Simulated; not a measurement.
# CH4FNSi: the cost of one run

All numbers are computed with an electronic-structure code through its Python package. Level of theory: PBE0+D3(BJ)/6-31G.

### Step 1. The structure

Bond lengths: F1–C2 1.357 Å, C2–N3 1.406 Å, C2–Si4 1.879 Å, N3–Si4 1.709 Å, C2–H5 1.081 Å, N3–H6 1.008 Å, Si4–H7 1.437 Å, Si4–H8 1.474 Å. Angles (14 of 15 angles, heavy atoms first): F1–C2–N3 113.9°, F1–C2–Si4 119.4°, N3–C2–Si4 60.7°, C2–N3–Si4 73.5°, C2–Si4–N3 45.8°, F1–C2–H5 114.6°, N3–C2–H5 119.3°, Si4–C2–H5 118.4°, C2–N3–H6 111.3°, Si4–N3–H6 110.6°, C2–Si4–H7 120.5°, C2–Si4–H8 118.4°, N3–Si4–H7 108.7°, N3–Si4–H8 103.5°.

Input file ch4fnsi.xyz:

```xyz
8

F    -1.91570   -0.03320    0.29140
C    -0.75870    0.58010   -0.06560
N     0.31070    0.33690    0.81440
Si    0.69360   -0.46040   -0.64840
H    -0.88360    1.56880   -0.48550
H     0.05590   -0.33080    1.52590
H     1.85250    0.16380   -1.22450
H     0.73760   -1.88240   -0.26350
```

### Step 2. The code

File run_md.py:

```python
'''Molecular dynamics of one CH4FNSi molecule.'''

from dataclasses import dataclass

import dft as az
import numpy as np


@dataclass
class RunConfig:
    basis: str = '6-31G'
    functional: str = 'PBE0'
    dispersion: str = 'd3bj'
    n_steps: int = 30
    temperature_k: int = 500


opts = RunConfig()

geometry = az.Crystal.molecule_from_extxyz('ch4fnsi.xyz')

calculation = (
    geometry.calculation()
    .basis(gaussian=opts.basis)
    .functional(opts.functional, dispersion=opts.dispersion)
)
symbols = [site.symbol for site in geometry.cartesian_sites]
start = np.array([site.position_ang for site in geometry.cartesian_sites], dtype=float)
rep = calculation.relax(force_tolerance=0.02).run().report
end = np.array(rep['positions_ang'])
minimum = az.Crystal.molecule()
for symbol, place in zip(symbols, end):
    minimum = minimum.atom(symbol, place.tolist())

# dynamics from the relaxed geometry
calculation = (
    minimum.calculation()
    .basis(gaussian=opts.basis)
    .functional(opts.functional, dispersion=opts.dispersion)
    .md('nve', timestep=0.5, steps=opts.n_steps, temperature=opts.temperature_k, initial_velocities='maxwell_boltzmann', seed=91)
)
frames = []
res = calculation.session().plan().execute(on_event=lambda e: frames.append(e['data']) if e['event'] == 'md_step' else None)
print('t (fs)   E_pot (eV)      E_kin (eV)   T (K)   d(0-1) (A)')
for f in frames[::2]:
    xyz = np.array(f['positions_ang'])
    print(f'{f["time_fs"]:6.2f} {f["lagrangian_ev"]:14.5f} {f["e_kin_ev"]:10.5f} {f["temperature_k"]:8.1f} {np.linalg.norm(xyz[0] - xyz[1]):9.4f}')
kept = np.array([f['conserved_ev'] for f in frames])
print(f'conserved energy moves by at most {1000 * np.ptp(kept):.3f} meV')
```

### Step 3. What the engine is handed

The package turns the script's settings into the engine's input (first run):

```yaml
crystal:
  periodic: [false, false, false]
  atoms:
    - { symbol: F, position_ang: [-1.9157, -0.0332, 0.2914] }
    - { symbol: C, position_ang: [-0.7587, 0.5801, -0.0656] }
    - { symbol: "N", position_ang: [0.3107, 0.3369, 0.8144] }
    - { symbol: Si, position_ang: [0.6936, -0.4604, -0.6484] }
    - { symbol: H, position_ang: [-0.8836, 1.5688, -0.4855] }
    - { symbol: H, position_ang: [0.0559, -0.3308, 1.5259] }
    - { symbol: H, position_ang: [1.8525, 0.1638, -1.2245] }
    - { symbol: H, position_ang: [0.7376, -1.8824, -0.2635] }
basis:
  gaussian:
    orbitals: "6-31G"
hamiltonian:
  xc: pbe0
  dispersion: d3bj
relax:
  f_tol: 0.02
```

### Step 4. Running it

Run with:

```sh
> python run_md.py
```

**Question.** How long does this script take on 1 thread of Arm Neoverse V1, shared host, and how much memory does it need?

About 86 s, with a peak of 0.22 GiB.
